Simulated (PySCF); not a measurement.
**One shape, several levels: C2H8SeSi (SMILES C[SiH2][Se]C)**

Wanted: a comparison of 6 runs (HF/3-21G, HF/def2-SVP, wB97X/STO-3G, B3LYP/6-31G*, B3LYP/pcseg-1) of C2H8SeSi. The job is set up through a Python script.

The calculation is run with PySCF 2.14.0.

### 1 The system as given

The species is C2H8SeSi (12 atoms), meant as a singlet with charge 0. As SMILES, `C[SiH2][Se]C`. The shape is that of a PBE0-D4/def2-TZVP optimisation. This is one conformer, not always the lowest.

Bond lengths: C1–Si2 1.868 Å, Si2–Se3 2.273 Å, Se3–C4 1.958 Å, C1–H5 1.092 Å, C1–H6 1.093 Å, C1–H7 1.092 Å, Si2–H8 1.490 Å, Si2–H9 1.486 Å, C4–H10 1.088 Å, C4–H11 1.088 Å, C4–H12 1.089 Å. Some angles: C1–Si2–Se3 113.0°, Si2–Se3–C4 97.0°, C1–Si2–H8 109.4°, C1–Si2–H9 111.1°, Se3–Si2–H8 109.0°, Se3–Si2–H9 104.8°, Si2–C1–H5 111.0°, Si2–C1–H6 110.3°, Si2–C1–H7 110.6°, Se3–C4–H10 110.6°.

### 2 Energy and gradient at HF/3-21G (run 1)

input.py reads:

```python
from pyscf import gto, scf

mol = gto.M(
    atom='''
C     -0.857100     1.568100    -0.011500
Si    -0.369500     0.232700     1.200600
Se     1.635000    -0.720200     0.711400
C      1.101700    -1.537200    -0.986500
H     -0.948000     1.164800    -1.022600
H     -1.822800     1.998900     0.266900
H     -0.111100     2.364900    -0.026200
H     -1.418700    -0.825000     1.220400
H     -0.203500     0.787200     2.569400
H      0.875700    -0.772000    -1.726200
H      0.244000    -2.190200    -0.835700
H      1.951200    -2.127200    -1.325800
''',
    spin=0,
    max_memory=1860,
    verbose=3,
    basis='3-21g',
)

hf = scf.RHF(mol)
hf.conv_tol = 1e-10
hf.kernel()
if not hf.converged:
    hf = hf.newton().run(hf.mo_coeff, hf.mo_occ)

etot = hf.e_tot
print(f'total energy: {etot:.8f} hartree')
grad = hf.nuc_grad_method().kernel()
dip = hf.dip_moment()
pop, q = hf.mulliken_pop()
```

Run with:

```bash
$ OMP_NUM_THREADS=1 python input.py
```

What it wrote:

```text
converged SCF energy = -2755.85006129181
total energy: -2755.85006129 hartree
[... 8 lines left out ...]
Dipole moment(X, Y, Z, Debye): -1.58068,  0.45699, -1.38125
[... 82 lines left out ...]
charge of   11H =      0.25735
```

Run time: 7.2 s. Hardware: 1 thread of Intel Xeon at 2.70GHz, shared host; peak memory 0.14 GiB.

### 3 Energy and gradient at HF/def2-SVP (run 2)

calc.py reads:

```python
from pyscf import gto

mol = gto.M(
    atom='''
C     -1.619684     2.963280    -0.021732
Si    -0.698254     0.439739     2.268805
Se     3.089702    -1.360981     1.344351
C      2.081911    -2.904887    -1.864215
H     -1.791460     2.201153    -1.932434
H     -3.444593     3.777374     0.504368
H     -0.209949     4.469013    -0.049511
H     -2.680954    -1.559024     2.306222
H     -0.384559     1.487592     4.855462
H      1.654833    -1.458869    -3.262045
H      0.461093    -4.138878    -1.579244
H      3.687234    -4.019825    -2.505399
''',
    verbose=4,
    basis='def2-svp',
    unit='bohr',
    max_memory=1860,
)

calc0 = mol.RHF()
calc0.conv_tol = 1e-10
calc0.kernel()
if not calc0.converged:
    calc0 = calc0.newton().run(calc0.mo_coeff, calc0.mo_occ)

energy = calc0.e_tot
print('E(%s) = %.9f' % ('HF', energy))
grad = calc0.nuc_grad_method().kernel()
calc0.analyze()
```

Run with:

```bash
$ OMP_NUM_THREADS=1 python calc.py
```

What it wrote:

```text
PySCF version 2.14.0

[... 97 lines left out ...]
MO #8   energy= -11.2217885843518  occ= 2
[... 21 lines left out ...]
MO #30  energy= -0.490145494088514 occ= 2
[... 21 lines left out ...]
MO #52  energy= 0.56141292644743   occ= 0
[... 21 lines left out ...]
MO #74  energy= 1.06136823669425   occ= 0
[... 21 lines left out ...]
MO #96  energy= 2.25121584034281   occ= 0
[... 21 lines left out ...]
MO #118 energy= 3.89981101354071   occ= 0
[... 133 lines left out ...]
Dipole moment(X, Y, Z, Debye): -1.28273,  0.29268, -1.45925
```

Wall time 28 s (1 thread of Intel Xeon at 2.70GHz, shared host); peak memory 0.3 GiB.

Runs 3 to 5 aren't shown in full; the table further down has their settings and results.

### 4 Energy and gradient at B3LYP/pcseg-1 (run 6)

job.py reads:

```python
from pyscf import gto, dft

mol = gto.M(
    atom=[
    ('C', (-0.857100, 1.568100, -0.011500)),
    ('Si', (-0.369500, 0.232700, 1.200600)),
    ('Se', (1.635000, -0.720200, 0.711400)),
    ('C', (1.101700, -1.537200, -0.986500)),
    ('H', (-0.948000, 1.164800, -1.022600)),
    ('H', (-1.822800, 1.998900, 0.266900)),
    ('H', (-0.111100, 2.364900, -0.026200)),
    ('H', (-1.418700, -0.825000, 1.220400)),
    ('H', (-0.203500, 0.787200, 2.569400)),
    ('H', (0.875700, -0.772000, -1.726200)),
    ('H', (0.244000, -2.190200, -0.835700)),
    ('H', (1.951200, -2.127200, -1.325800)),
],
    spin=0,
    max_memory=1860,
    charge=0,
    basis='pcseg-1',
    verbose=4,
)

mf = dft.RKS(mol, xc='b3lyp')
mf.conv_tol = 1e-10
mf.grids.level = 5
mf.kernel()
if not mf.converged:
    mf = mf.newton().run(mf.mo_coeff, mf.mo_occ)

energy = mf.e_tot
print(f'total energy: {energy:.8f} hartree')
grad = mf.nuc_grad_method().kernel()
dip = mf.dip_moment()
pop, q = mf.mulliken_pop()
```

Run with:

```bash
$ OMP_NUM_THREADS=1 python job.py
```

What it wrote:

```text
PySCF version 2.14.0

[... 80 lines left out ...]
converged SCF energy = -2771.86519647987
total energy: -2771.86519648 hartree
[... 12 lines left out ...]
Dipole moment(X, Y, Z, Debye): -1.10666,  0.29036, -1.41939
[... 126 lines left out ...]
charge of   11H =      0.12223
```

Wall time 98 s (1 thread of Intel Xeon at 2.70GHz, shared host); peak memory 1.2 GiB.

### 5 All runs side by side

| run | level | integration grid | Cartesian functions | energy (Eh) | dipole moment (D) | HOMO energy (eV) | LUMO energy (eV) | wall time |
| --- | --- | --- | --- | --- | --- | --- | --- | --- |
| 1 | HF/3-21G | – | no | -2755.850061 | 2.15 | -8.87 | 4.13 | 7.2 s |
| 2 | HF/def2-SVP | – | no | -2768.753843 | 1.96 | -8.95 | 3.88 | 28 s |
| 3 | wB97X/STO-3G | 5 | no | -2741.196268 | 1.98 | -6.15 | 7.33 | 38 s |
| 4 | B3LYP/6-31G* (spherical functions) | 5 | no | -2771.839410 | 2.05 | -6.03 | 0.34 | 80 s |
| 5 | B3LYP/6-31G* (Cartesian functions) | 5 | yes | -2771.850026 | 2.05 | -6.03 | 0.33 | 81 s |
| 6 | B3LYP/pcseg-1 | 5 | no | -2771.865196 | 1.82 | -6.15 | 0.11 | 98 s |

### 6 Outcome

```
                       quantity           value
            run 6: total energy  -2771.86520 Eh
           run 6: dipole moment          1.82 D
             run 6: HOMO energy        -6.15 eV
             run 6: LUMO energy         0.11 eV
           run 6: HOMO–LUMO gap         6.27 eV
run 6: largest force on an atom      0.636 eV/Å
```

In words: The dipole moment (its size) runs from 1.82 D (B3LYP/pcseg-1) to 2.15 D (HF/3-21G). The two ends differ in method and basis. The HOMO–LUMO gap runs from 6.27 eV (B3LYP/pcseg-1) to 13.48 eV (wB97X/STO-3G). Totals of different functionals can't be ranked against each other. In run 3 the basis is minimal, so the values are rough. All runs together took 5.5 min, the longest 98 s.
